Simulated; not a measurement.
# H3F2: the cost of one run

Computed with an electronic-structure code (DFT PBE, scalar-relativistic, plane waves, PAW, unless a step's input says otherwise).

1 further run of the same task is left out (set aside as unsound or not needed).

## (1) The system as given

The structure is orthorhombic, space group Fmmm (No. 69). The conventional cell has a = 6.494 Å, b = 6.948 Å, c = 10.543 Å, α = 90.00°, β = 90.00°, γ = 90.00°. Around H (site symmetry m) lie 2 H at 1.55 to 1.56 Å. H (site symmetry mm2) has 2 H at 1.56 Å as nearest neighbours. F (site symmetry m2m) is surrounded by 10 H at 2.50 to 2.55 Å. Around F (site symmetry 222) lie 8 H at 2.56 to 2.61 Å.

Coordinates:

```xyz
10
Lattice="0.0000 3.4741 5.2716 3.2468 0.0000 5.2716 3.2468 3.4741 0.0000" Properties=species:S:1:pos:R:3 pbc="T T T"
H     1.3429    3.4741    4.4966
H     1.3429    3.4741    6.0465
H     5.1506    3.4741    6.0465
H     5.1506    3.4741    4.4966
H     3.2468    3.4741    8.9817
H     3.2468    3.4741    1.5614
F     3.2468    4.9889    5.2716
F     3.2468    1.9594    5.2716
F     1.6234    1.7371    2.6358
F     4.8701    5.2112    7.9073
```

(A quick probe on a coarse mesh, which set the mesh and smearing, is not shown.)

## (3) Rough relaxation on the coarse mesh

The input, input.yaml:

```yaml
crystal:
  lattice:
    - [0.0, 3.4741342522, 5.2715600017]
    - [3.2467534086, 0.0, 5.2715600017]
    - [3.2467534086, 3.4741342522, 0.0]
  atoms:
    - { symbol: H, position: [0.7197, 0.1333, 0.2803], spin: 0.15 }
    - { symbol: H, position: [0.8667, 0.2803, 0.1333], spin: 0.15 }
    - { symbol: H, position: [0.2803, 0.8667, 0.7197], spin: 0.15 }
    - { symbol: H, position: [0.1333, 0.7197, 0.8667], spin: 0.15 }
    - { symbol: H, position: [0.8519, 0.8519, 0.1481], spin: 0.16 }
    - { symbol: H, position: [0.1481, 0.1481, 0.8519], spin: 0.16 }
    - { symbol: F, position: [0.718, 0.282, 0.718], spin: 0.69 }
    - { symbol: F, position: [0.282, 0.718, 0.282], spin: 0.69 }
    - { symbol: F, position: [0.25, 0.25, 0.25], spin: 0.69 }
    - { symbol: F, position: [0.75, 0.75, 0.75], spin: 0.69 }
basis:
  ecutwfc: 420
kpoints:
  mp_grid: { grid: [4, 4, 4] }
hamiltonian:
  xc: pbe
scf:
  occupations: { method: gaussian, width: 0.1 }
  lower_state_search: "off"
output:
  forces: true
  stress: true
  eigenvalues: true
  populations: true
magnetization:
  spin_polarized: true
relax:
  adjacent_minimum: "off"
  f_tol: 0.04
  max_steps: 70
  cell: { stress_tol: 0.4 }
```

Launch:

```
dft run input.yaml --threads 1 --pin off --max-ram 2560MiB --backend cpu --events-out ev --progress --plain --runs-dir out
```

Q: Estimate wall time and peak memory on 1 thread of Arm Neoverse V2, shared host.

About 2.5 min, with a peak of 0.43 GiB.
